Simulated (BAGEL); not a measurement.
# C2H2ClF (fluorochloroethylene): HF/STO-3G (density fitting with qzvpp-jkfit)

Aim: the electronic atomisation energy of C2H2ClF (fluorochloroethylene) at HF/STO-3G (density fitting with qzvpp-jkfit), from 5 runs. 

The results are computed with BAGEL 1.2.2.

16 further runs of the same task are left out: 16 set aside as unsound or not needed.

## 1. Starting point

C2H2ClF has 6 atoms, charge 0, and is taken as a singlet. As SMILES, `C=C(F)Cl`. The coordinates come from a PBE0-D4/def2-TZVP relaxation.

Bond lengths: C1–C2 1.318 Å, C2–F3 1.324 Å, C2–Cl4 1.709 Å, C1–H5 1.081 Å, C1–H6 1.079 Å. Angles: C1–C2–F3 122.7°, C1–C2–Cl4 125.5°, F3–C2–Cl4 111.8°, C2–C1–H5 119.5°, C2–C1–H6 120.5°, H5–C1–H6 120.1°.

## 2. The energy at HF/STO-3G (density fitting with qzvpp-jkfit)

The input, calc.json:

```json
{ "bagel": [

{
  "title": "molecule",
  "basis": "sto-3g",
  "df_basis": "qzvpp-jkfit",
  "angstrom": true,
  "geometry": [
    { "atom": "C", "xyz": [   -0.311700,    0.672400,    0.122900 ] },
    { "atom": "C", "xyz": [    0.305000,   -0.469200,   -0.106800 ] },
    { "atom": "F", "xyz": [    1.613300,   -0.550900,   -0.295000 ] },
    { "atom": "Cl", "xyz": [   -0.446400,   -2.001200,   -0.200600 ] },
    { "atom": "H", "xyz": [    0.261700,    1.588400,    0.162100 ] },
    { "atom": "H", "xyz": [   -1.379800,    0.696600,    0.271100 ] }
  ]
},
{ "title": "hf" },
{ "title": "print", "file": "orbitals.molden", "orbitals": true }

]}
```

Command:

```sh
BAGEL_NUM_THREADS=1 BAGEL calc.json > calc.out
```

Log:

```text
* using 1 threads per process

  ===============================================================
  ===============================================================

  *** Geometry ***

  { "atom" : "C", "xyz" : [     -0.589028,      1.270652,      0.232247 ] },
  { "atom" : "C", "xyz" : [      0.576366,     -0.886659,     -0.201823 ] },
  { "atom" : "F", "xyz" : [      3.048695,     -1.041050,     -0.557469 ] },
  { "atom" : "Cl", "xyz" : [     -0.843574,     -3.781720,     -0.379079 ] },
  { "atom" : "H", "xyz" : [      0.494541,      3.001641,      0.306325 ] },
  { "atom" : "H", "xyz" : [     -2.607444,      1.316383,      0.512305 ] },

  Number of auxiliary basis functions:      391

  Since a DF basis is specified, we compute 2- and 3-index integrals:
    o Being stored without compression. Storage requirement is 0.002 GB

  Number of basis functions:       26
  Number of electrons      :       40

    * METHOD: MOLECULE                             0.08

  *** RHF ***

  === Nuclear Repulsion ===
   150.1500934065

      * DIIS with orbital gradients will be used.

  === RHF iteration (sto-3g) ===
      0       -628.42986448          0.02185429           0.01
      1       -628.51842972          0.00900337           0.01
      2       -628.53259558          0.00143237           0.01
[... 8 lines of this table left out ...]
     11       -628.53355319          0.00000001           0.01
    * SCF iteration converged.

    * Permanent dipole moment:
           (    0.037839,    -0.649083,    -0.088135) a.u.

    * METHOD: HF                                   0.18

    * METHOD: PRINT                                0.00

  ===============================================================
```

Run time: 0.42 s. Hardware: 1 thread of Arm Neoverse V2, shared host.

## 3. The C atom

The input, calc.json:

```json
{ "bagel": [

{
  "title": "molecule",
  "basis": "sto-3g",
  "df_basis": "qzvpp-jkfit",
  "angstrom": true,
  "geometry": [
    { "atom": "C", "xyz": [       0.000000,       0.000000,       0.000000 ] }
  ]
},

{ "title": "uhf", "nopen": 2 },

{ "title": "print", "file": "orbitals.molden", "orbitals": true }

]}
```

Command:

```sh
BAGEL_NUM_THREADS=1 BAGEL calc.json > calc.out
```

Log:

```text
* using 1 threads per process

  ===============================================================
  ===============================================================

  *** Geometry ***

  { "atom" : "C", "xyz" : [      0.000000,      0.000000,      0.000000 ] },

  Number of auxiliary basis functions:       75

  Since a DF basis is specified, we compute 2- and 3-index integrals:
    o Being stored without compression. Storage requirement is 0.000 GB

  Number of basis functions:        5
  Number of electrons      :        6

    * METHOD: MOLECULE                             0.01

  *** Open-shell HF ***

  === Nuclear Repulsion ===
     0.0000000000

      * DIIS with orbital gradients will be used.

  === UHF iteration (sto-3g) ===
      0        -37.19852448          0.00000000           0.00
    * SCF iteration converged.

    * S^2 (UHF) is 2.0000

    * Permanent dipole moment:
           (   -0.000000,    -0.000000,    -0.000000) a.u.

    * METHOD: UHF                                  0.01

    * METHOD: PRINT                                0.00

  ===============================================================
```

Run time: 0.18 s. Hardware: 1 thread of Arm Neoverse V2, shared host.

## 4. The Cl atom

The input, hf.json:

```json
{ "bagel" : [

{
  "title" : "molecule",
  "basis" : "sto-3g",
  "df_basis" : "qzvpp-jkfit",
  "angstrom" : true,
  "geometry" : [
    { "atom" : "Cl", "xyz" : [       0.000000,       0.000000,       0.000000 ] }
  ]
},

{ "title" : "uhf", "nopen" : 1 },

{ "title" : "print", "file" : "orbitals.molden", "orbitals" : true }

]}
```

Run the same way, it converges to -454.54245 Eh (log not shown).

## 5. The F atom

The input, calc.json:

```json
{ "bagel": [

{
  "title": "molecule",
  "basis": "sto-3g",
  "df_basis": "qzvpp-jkfit",
  "angstrom": "true",
  "geometry": [
    { "atom": "F", "xyz": [    0.000000,    0.000000,    0.000000 ] }
  ]
},
{ "title": "uhf", "nopen": 1 },
{ "title": "print", "file": "orbitals.molden", "orbitals": "true" }

]}
```

Command:

```sh
BAGEL_NUM_THREADS=1 BAGEL calc.json > calc.out
```

Log:

```text
* using 1 threads per process

  ===============================================================
  ===============================================================

  *** Geometry ***

  { "atom" : "F", "xyz" : [      0.000000,      0.000000,      0.000000 ] },

  Number of auxiliary basis functions:       77

  Since a DF basis is specified, we compute 2- and 3-index integrals:
    o Being stored without compression. Storage requirement is 0.000 GB

  Number of basis functions:        5
  Number of electrons      :        9

    * METHOD: MOLECULE                             0.01

  *** Open-shell HF ***

  === Nuclear Repulsion ===
     0.0000000000

      * DIIS with orbital gradients will be used.

  === UHF iteration (sto-3g) ===
      0        -97.98658798          0.00000000           0.00
    * SCF iteration converged.

    * S^2 (UHF) is 0.7500

    * Permanent dipole moment:
           (    0.000000,     0.000000,     0.000000) a.u.

    * METHOD: UHF                                  0.01

    * METHOD: PRINT                                0.00

  ===============================================================
```

Run time: 0.18 s. Hardware: 1 thread of Arm Neoverse V2, shared host.

## 6. The H atom, same level

The input, input.json:

```json
{ "bagel" : [

{
  "title" : "molecule",
  "basis" : "sto-3g",
  "df_basis" : "qzvpp-jkfit",
  "angstrom" : true,
  "geometry" : [
    { "atom" : "H", "xyz" : [    0.000000,    0.000000,    0.000000 ] }
  ]
},
{
  "title" : "uhf",
  "nopen" : 1
},
{
  "title" : "print",
  "file" : "orbitals.molden",
  "orbitals" : true
}

]}
```

Run the same way, it converges to -0.46658 Eh (log not shown).

## 7. Outcome

At HF/STO-3G (density fitting with qzvpp-jkfit):

| quantity | value |
| --- | --- |
| molecule: total energy | -628.53355 Eh |
| molecule: dipole moment | 1.67 D |
| molecule: HOMO energy | -8.73 eV |
| molecule: LUMO energy | 7.73 eV |
| molecule: HOMO–LUMO gap | 16.46 eV |
| C atom: total energy | -37.19852 Eh |
| C atom: dipole moment | 0.00 D |
| C atom: ⟨S²⟩ | 2.000 |
| Cl atom: total energy | -454.54245 Eh |
| Cl atom: dipole moment | 0.00 D |
| Cl atom: ⟨S²⟩ | 0.750 |
| F atom: total energy | -97.98659 Eh |
| F atom: dipole moment | 0.00 D |
| F atom: ⟨S²⟩ | 0.750 |
| H atom: total energy | -0.46658 Eh |
| H atom: dipole moment | 0.00 D |
| H atom: ⟨S²⟩ | 0.750 |
| electronic atomisation energy | 18.349 eV |

What this shows: Taking the molecule apart into free atoms costs 18.35 eV (1770 kJ/mol), before zero-point energy and without spin-orbit coupling. Hartree–Fock lacks the correlation of the bonding pairs, which as a rule makes this value much too low; in minimal bases other errors can mask that. In a minimal basis such a difference can be off by several eV, whatever the method.
